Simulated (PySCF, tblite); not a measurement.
# C7H8GeO2: geometry, infrared bands and NMR shifts

Aim: predict the infrared bands and NMR shifts of C7H8GeO2 (`C=C=C(C#[C][GeH2][CH3])C(=O)O`).

The runs use tblite 0.8.0 and PySCF 2.14.0, with density-fitted response routines of our own; the level of theory stands in each step. All values are computed, except where a source is named. Atoms count from 0, in the outputs and in this text.

## (1) The molecule as given

18 atoms, charge 0, multiplicity 1; geometry from: force field or distance geometry start.

Bonds of the start (Å): C0–C1 1.29, C1–C2 1.32, C2–C3 1.43, C3–C4 1.20, C4–Ge5 1.89, Ge5–C6 1.94, C2–C7 1.47, C7–O8 1.27, C7–O9 1.40, C0–H10 1.08, C0–H11 1.09, Ge5–H12 1.54, Ge5–H13 1.55, C6–H14 1.11, C6–H15 1.10, C6–H16 1.11, O9–H17 1.02.

## (2) Relaxing the molecule with GFN2-xTB

What the job is given:

```
{"job": {"kind": "relax", "xc": "GFN2-xTB", "basis": "xTB"}, "charge": 0, "multiplicity": 1}
C     -3.298200     1.859500     0.784100
C     -2.471800     0.898100     0.544000
C     -1.616400    -0.081300     0.325300
C     -0.232700     0.243000     0.137500
C      0.934600     0.494000     0.005800
Ge     2.765000     0.900000    -0.236700
C      3.754300    -0.741100    -0.563900
C     -2.090100    -1.466100     0.246400
O     -1.273700    -2.407200     0.019200
O     -3.450900    -1.767800     0.417800
H     -2.955600     2.880700     0.840400
H     -4.361400     1.642500     0.921500
H      2.934800     1.854000    -1.435100
H      3.319300     1.582200     1.043600
H      3.626600    -1.417600     0.308000
H      3.358900    -1.232400    -1.463100
H      4.830400    -0.507100    -0.693500
H     -3.781800    -2.727200     0.360400
```

The run is started by

```
OMP_NUM_THREADS=1 python probes_run.py task.json out
```

The driver reads the jobs from task.json and runs them one after another.

The program printed:

```text
step      E/eV     max force
  0    -786.55205    3.854
  1    -786.70192    3.700
  2    -786.86181    1.205
  3    -786.92740    1.435
  4    -787.01743    1.550
  5    -787.08165    0.946
  6    -787.15971    1.218
  7    -787.23181    1.313
  8    -787.39747    1.558
  9    -787.51985    1.833
 10    -787.71851    1.355
 11    -787.86173    1.417
 12    -788.02415    1.133
 13    -788.14464    1.463
 14    -788.26904    1.497
 15    -788.41294    1.174
 16    -788.50047    0.602
 17    -788.54924    0.701
 18    -788.59075    0.808
 19    -788.66015    0.875
 20    -788.69858    0.738
 21    -788.74069    0.516
 22    -788.76049    0.378
 23    -788.78307    0.241
 24    -788.78759    0.200
 25    -788.79244    0.148
 26    -788.79459    0.115
 27    -788.79630    0.084
 28    -788.79716    0.091
 29    -788.79801    0.077
 30    -788.79893    0.100
 31    -788.79988    0.070
 32    -788.80059    0.061
 33    -788.80112    0.060
 34    -788.80172    0.084
 35    -788.80248    0.083
 36    -788.80332    0.086
 37    -788.80412    0.072
 38    -788.80485    0.071
 39    -788.80564    0.089
 40    -788.80657    0.101
 41    -788.80764    0.096
 42    -788.80865    0.069
 43    -788.80942    0.060
 44    -788.80998    0.067
 45    -788.81049    0.061
 46    -788.81105    0.085
 47    -788.81163    0.081
 48    -788.81215    0.048
 49    -788.81256    0.044
 50    -788.81292    0.047
 51    -788.81332    0.069
 52    -788.81382    0.072
 53    -788.81436    0.061
 54    -788.81479    0.048
 55    -788.81504    0.045
 56    -788.81518    0.034
 57    -788.81528    0.022
 58    -788.81537    0.017
 59    -788.81544    0.021
 60    -788.81550    0.021
 61    -788.81555    0.021
 62    -788.81562    0.017
 63    -788.81568    0.017
 64    -788.81574    0.013
 65    -788.81579    0.019
 66    -788.81582    0.018
 67    -788.81586    0.016
 68    -788.81591    0.017
 69    -788.81596    0.019
 70    -788.81601    0.022
 71    -788.81605    0.016
 72    -788.81609    0.013
 73    -788.81612    0.011
 74    -788.81614    0.013
 75    -788.81616    0.011
 76    -788.81618    0.013
 77    -788.81621    0.014
 78    -788.81624    0.015
 79    -788.81627    0.018
 80    -788.81630    0.016
 81    -788.81633    0.016
 82    -788.81638    0.026
 83    -788.81646    0.034
 84    -788.81657    0.030
 85    -788.81665    0.018
 86    -788.81670    0.018
 87    -788.81676    0.022
 88    -788.81685    0.038
 89    -788.81701    0.049
 90    -788.81721    0.043
 91    -788.81736    0.026
 92    -788.81743    0.020
 93    -788.81746    0.016
 94    -788.81750    0.017
 95    -788.81754    0.016
 96    -788.81758    0.012
 97    -788.81760    0.013
 98    -788.81762    0.013
 99    -788.81763    0.011
100    -788.81765    0.008
```

The steps of the relaxation: (not every step is listed)

| step | energy from step 0 (eV) | largest force (eV/Å) |
| --- | --- | --- |
| 0 | 0.0000 | 3.8545 |
| 1 | -0.1499 | 3.7004 |
| 2 | -0.3098 | 1.2054 |
| 3 | -0.3754 | 1.4346 |
| 4 | -0.4654 | 1.5501 |
| 5 | -0.5296 | 0.9461 |
| 6 | -0.6077 | 1.2182 |
| 7 | -0.6798 | 1.3133 |
| 8 | -0.8454 | 1.5583 |
| 16 | -1.9484 | 0.6022 |
| 24 | -2.2355 | 0.1999 |
| 32 | -2.2485 | 0.0608 |
| 40 | -2.2545 | 0.1013 |
| 48 | -2.2601 | 0.0483 |
| 56 | -2.2631 | 0.0337 |
| 64 | -2.2637 | 0.0130 |
| 72 | -2.2640 | 0.0134 |
| 80 | -2.2642 | 0.0155 |
| 88 | -2.2648 | 0.0379 |
| 95 | -2.2655 | 0.0157 |
| 96 | -2.2655 | 0.0121 |
| 97 | -2.2655 | 0.0135 |
| 98 | -2.2656 | 0.0130 |
| 99 | -2.2656 | 0.0110 |
| 100 | -2.2656 | 0.0085 |

Distances of close pairs at the start and the end, largest changes first:

| bond | before (Å) | after (Å) | change (Å) |
| --- | --- | --- | --- |
| C7–O8 | 1.266 | 1.203 | -0.064 |
| C7–O9 | 1.404 | 1.345 | -0.060 |
| Ge5–H13 | 1.553 | 1.503 | -0.050 |
| O9–H17 | 1.016 | 0.970 | -0.047 |
| Ge5–H12 | 1.541 | 1.503 | -0.038 |
| C6–H14 | 1.111 | 1.087 | -0.024 |
| C6–H16 | 1.109 | 1.087 | -0.021 |
| C2–C7 | 1.466 | 1.485 | +0.019 |

The final coordinates are the input of the step that follows.

## (3) Infrared spectrum with GFN2-xTB

What the job is given:

```
{"job": {"kind": "ir", "xc": "GFN2-xTB", "basis": "xTB"}, "charge": 0, "multiplicity": 1}
C     -3.431296     1.803912     0.759938
C     -2.520423     0.917273     0.554854
C     -1.601101    -0.001435     0.347945
C     -0.234162     0.319870     0.148798
C      0.936305     0.567650    -0.021661
Ge     2.785510     0.882494    -0.295686
C      3.719031    -0.817786    -0.588391
C     -1.957732    -1.442145     0.314120
O     -1.183702    -2.344425     0.131789
O     -3.272192    -1.643381     0.513963
H     -3.687395     2.136017     1.753614
H     -3.980854     2.253450    -0.051926
H      2.904342     1.810755    -1.471396
H      3.291315     1.613352     0.916426
H      3.601680    -1.467042     0.275999
H      3.305237    -1.330505    -1.453550
H      4.781245    -0.658437    -0.757877
H     -3.464568    -2.593299     0.484725
```

The program printed:

```text
mode    cm-1     km/mol
  1      10.3      1.74
  2      40.5      1.95
  3      41.1      2.37
  4      82.4      1.29
  5      92.7      0.66
  6     112.8      0.21
  7     128.9      0.61
  8     196.9      0.05
  9     237.8      6.61
 10     292.7     19.10
 11     302.4      0.34
 12     333.4      8.38
 13     390.6      0.07
 14     411.3     52.34
 15     461.5      1.68
 16     520.8      3.95
 17     568.4      7.37
 18     592.4     24.14
 19     602.8     97.14
 20     605.8     31.99
 21     617.3     68.98
 22     665.7    264.87
 23     725.8     89.68
 24     767.5     96.71
 25     804.7    281.46
 26     821.4     81.80
 27     839.6    123.48
 28     850.0     54.79
 29     921.6      6.89
 30    1094.5    275.16
 31    1133.3     77.45
 32    1246.8    197.16
 33    1279.5      3.99
 34    1328.0      2.83
 35    1409.7      6.95
 36    1453.1      0.05
 37    1455.3      0.24
 38    1767.2    545.34
 39    1959.9    304.01
 40    2005.8    517.44
 41    2046.1    289.92
 42    2270.9     48.41
 43    3012.1     17.31
 44    3012.5     27.86
 45    3014.1     20.69
 46    3071.2      3.33
 47    3077.0      2.34
 48    3457.6     38.88
```

The strongest bands and the atoms that carry them (share of the mass-weighted mode):

| cm⁻¹ | km/mol | atoms |
| --- | --- | --- |
| 666 | 264.9 | H13 39 %, H12 39 % |
| 805 | 281.5 | H16 35 %, C6 14 %, H12 12 %, H13 12 % |
| 1094 | 275.2 | O9 35 %, C7 24 %, C2 16 % |
| 1247 | 197.2 | C7 45 %, H17 23 %, C2 22 % |
| 1767 | 545.3 | C7 62 %, O8 35 % |
| 1960 | 304.0 | H13 52 %, H12 47 % |
| 2006 | 517.4 | H12 52 %, H13 47 % |
| 2046 | 289.9 | C1 67 %, C0 18 %, C2 13 % |

## (4) Nuclear shieldings: PBE0/pcSseg-1

The job, as its differences from that of step 3:

```diff
@@ -1,2 +1,2 @@
-{"job": {"kind": "ir", "xc": "GFN2-xTB", "basis": "xTB"}, "charge": 0, "multiplicity": 1}
+{"job": {"kind": "nmr", "xc": "PBE0", "basis": "pcSseg-1"}, "charge": 0, "multiplicity": 1}
 C     -3.431296     1.803912     0.759938
```

With the program's defaults for keys left out, this is: GIAO PBE0/pcSseg-1 NMR shielding, non-relativistic, gas phase.

The program printed:

```text
coarse grid: 73816 points
cycle   1  E = -2497.6560714926  dE =  1.001e+00  |g| = 1.315e+00  |ddm| = 4.694e+00
cycle   2  E = -2497.1804380167  dE =  4.756e-01  |g| = 2.022e+00  |ddm| = 3.763e+00
cycle   3  E = -2497.8404377934  dE = -6.600e-01  |g| = 5.317e-01  |ddm| = 3.212e+00
cycle   4  E = -2497.8930317986  dE = -5.259e-02  |g| = 1.296e-01  |ddm| = 6.038e-01
cycle   5  E = -2497.8952326925  dE = -2.201e-03  |g| = 6.959e-02  |ddm| = 1.291e-01
cycle   6  E = -2497.8962487314  dE = -1.016e-03  |g| = 2.064e-02  |ddm| = 6.389e-02
cycle   7  E = -2497.8963441970  dE = -9.547e-05  |g| = 5.963e-03  |ddm| = 2.061e-02
cycle   8  E = -2497.8963504148  dE = -6.218e-06  |g| = 1.539e-03  |ddm| = 6.090e-03
final grid: 156888 points
cycle   9  E = -2497.8963524350  dE =  6.304e-07  |g| = 2.340e-03  |ddm| = 4.444e-03
cycle  10  E = -2497.8963499025  dE =  2.533e-06  |g| = 4.121e-03  |ddm| = 5.978e-03
cycle  11  E = -2497.8963535397  dE = -3.637e-06  |g| = 4.938e-04  |ddm| = 4.124e-03
cycle  12  E = -2497.8963535926  dE = -5.293e-08  |g| = 1.300e-04  |ddm| = 5.119e-04
cycle  13  E = -2497.8963535968  dE = -4.194e-09  |g| = 1.267e-05  |ddm| = 1.130e-04
cycle  14  E = -2497.8963535968  dE = -1.455e-11  |g| = 5.450e-06  |ddm| = 1.600e-05
converged SCF energy = -2497.8963535968

GIAO shielding tensors (ppm)
atom      isotropic    diamagn.    paramagn.     s11        s22        s33       span
  0 C      102.705     264.092    -161.387     11.455    128.898    167.763    156.308
  1 C      -52.021     259.286    -311.306    -74.950    -53.817    -27.294     47.656
  2 C       96.617     258.320    -161.704     36.192    115.304    138.354    102.162
  3 C       84.123     256.799    -172.676    -12.152    -11.452    275.973    288.125
  4 C       79.812     271.621    -191.808      3.792     16.201    219.444    215.651
  5 Ge    1523.562    2756.032   -1232.470   1450.063   1509.013   1611.610    161.547
  6 C      191.537     250.447     -58.910    185.262    192.268    197.083     11.821
  7 C       17.710     248.309    -230.599    -84.994     62.155     75.969    160.963
  8 O     -114.604     405.727    -520.332   -375.704   -242.852    274.743    650.447
  9 O      128.690     386.288    -257.598    -22.127    149.042    259.154    281.281
 10 H       26.138      29.151      -3.012     24.299     24.616     29.499      5.200
 11 H       26.141      29.551      -3.410     24.297     24.620     29.506      5.209
 12 H       27.418      29.364      -1.946     20.459     22.630     39.163     18.703
 13 H       27.409      29.262      -1.854     20.462     22.620     39.144     18.683
 14 H       30.978      30.965       0.013     25.945     28.441     38.548     12.604
 15 H       30.983      31.233      -0.250     25.936     28.479     38.534     12.598
 16 H       31.444      25.969       5.475     26.092     27.762     40.479     14.387
 17 H       25.581      28.240      -2.659     20.131     22.534     34.077     13.945
```

It took 1.7 min on 1 thread of Arm Neoverse N1, shared host; peak memory 0.98 GiB.

The references, computed at this level on geometries of the same kind, shield at (ppm): ¹H TMS 31.72, ¹³C TMS 186.9, ¹⁷O H2O 336.1, ⁷³Ge GeMe4 1331. Their shielding less the atom's gives the shift. The references are single molecules in the gas phase, so shifts against H2O, NH3, PH3, H3PO4 or CFCl3 are not on the usual liquid scales and can be off by tens of ppm. Atoms listed in one row are averaged.

| atoms | environment | σ (ppm) | δ (ppm) |
| --- | --- | --- | --- |
| C1 | central carbon of an allene | -52.0 | 238.9 |
| C7 | carboxylic acid carbon | 17.7 | 169.2 |
| C4 | alkyne carbon | 79.8 | 107.1 |
| C3 | alkyne carbon | 84.1 | 102.8 |
| C2 | terminal carbon of a cumulated C=C=C unit | 96.6 | 90.3 |
| C0 | terminal carbon of a cumulated C=C=C unit | 102.7 | 84.2 |
| C6 | methyl carbon bonded to Ge | 191.5 | -4.6 |
| H17 | hydrogen on an acid hydroxyl oxygen | 25.58 | 6.14 |
| H10, H11 | hydrogen on a terminal carbon of a cumulated C=C=C unit | 26.14 | 5.58 |
| H12, H13 | hydrogen on a germanium bonded to 2 C | 27.41 | 4.30 |
| H14, H15, H16 | hydrogen on a methyl carbon bonded to Ge | 31.14 | 0.58 |
| Ge5 | germanium bonded to 2 C, 2 H | 1524 | -193 |
| O8 | carbonyl oxygen | -114.6 | 450.7 |
| O9 | acid hydroxyl oxygen | 128.7 | 207.4 |

Charges from the same density, by scheme (e):

| atoms | Mulliken | IAO | Hirshfeld | ESP fit |
| --- | --- | --- | --- | --- |
| C0 | -0.14 | -0.33 | -0.09 | -0.49 |
| C1 | 0.12 | 0.10 | 0.04 | 0.14 |
| C2 | -0.66 | -0.12 | -0.02 | -0.06 |
| C3 | 0.32 | -0.01 | -0.05 | -0.01 |
| C4 | -0.38 | -0.30 | -0.15 | -0.35 |
| Ge5 | 0.49 | 0.69 | 0.37 | 0.68 |
| C6 | -0.55 | -0.68 | -0.20 | -0.59 |
| C7 | 0.55 | 0.53 | 0.21 | 0.69 |
| O8 | -0.38 | -0.45 | -0.26 | -0.51 |
| O9 | -0.37 | -0.48 | -0.18 | -0.60 |

Mayer bond orders: C0–C1 2.17, C1–C2 1.61, C2–C3 1.01, C3–C4 2.48, C4–Ge5 0.84, Ge5–C6 1.01, C2–C7 1.03, C7–O8 1.98, C7–O9 1.16.

## (5) Outcome

| quantity | value |
| --- | --- |
| strongest single infrared mode (GFN2-xTB) | 1767 cm⁻¹, 545 km/mol |
| zero-point energy (GFN2-xTB) | 74.5 kcal/mol |
| ¹³C shifts against TMS (PBE0/pcSseg-1) | 238.9, 169.2, 107.1, 102.8, 90.3, 84.2, -4.6 ppm |
| ¹H shifts against TMS (PBE0/pcSseg-1, means over atoms taken as alike) | 6.14, 5.58, 4.30, 0.58 ppm |
| ⁷³Ge shifts against GeMe4 (PBE0/pcSseg-1) | -193 ppm |
| ¹⁷O shifts against H2O (PBE0/pcSseg-1) | 450.7, 207.4 ppm |

The optimisation took 100 steps and gained 2.266 eV; among the close pairs (by a distance rule), C7–O8 changed most, from 1.266 to 1.203 Å. All 48 modes are real, so the xTB geometry is a minimum. The strongest single mode, at 1767 cm⁻¹, moves mainly C7 and O8. Unscaled tight-binding wavenumbers are off by several per cent, some by more. Its intensities can rank the bands wrongly. C1 (central carbon of an allene) lies farthest downfield among carbon, at 238.9 ppm; the central sp carbon of an allene is among the most deshielded carbons of hydrocarbons. At PBE0/pcSseg-1: The widest tensor belongs to O8: span 650 ppm, with a paramagnetic part of -520 ppm. Spin-orbit coupling is left out, which matters for shieldings and couplings at and beside the heavy atoms.
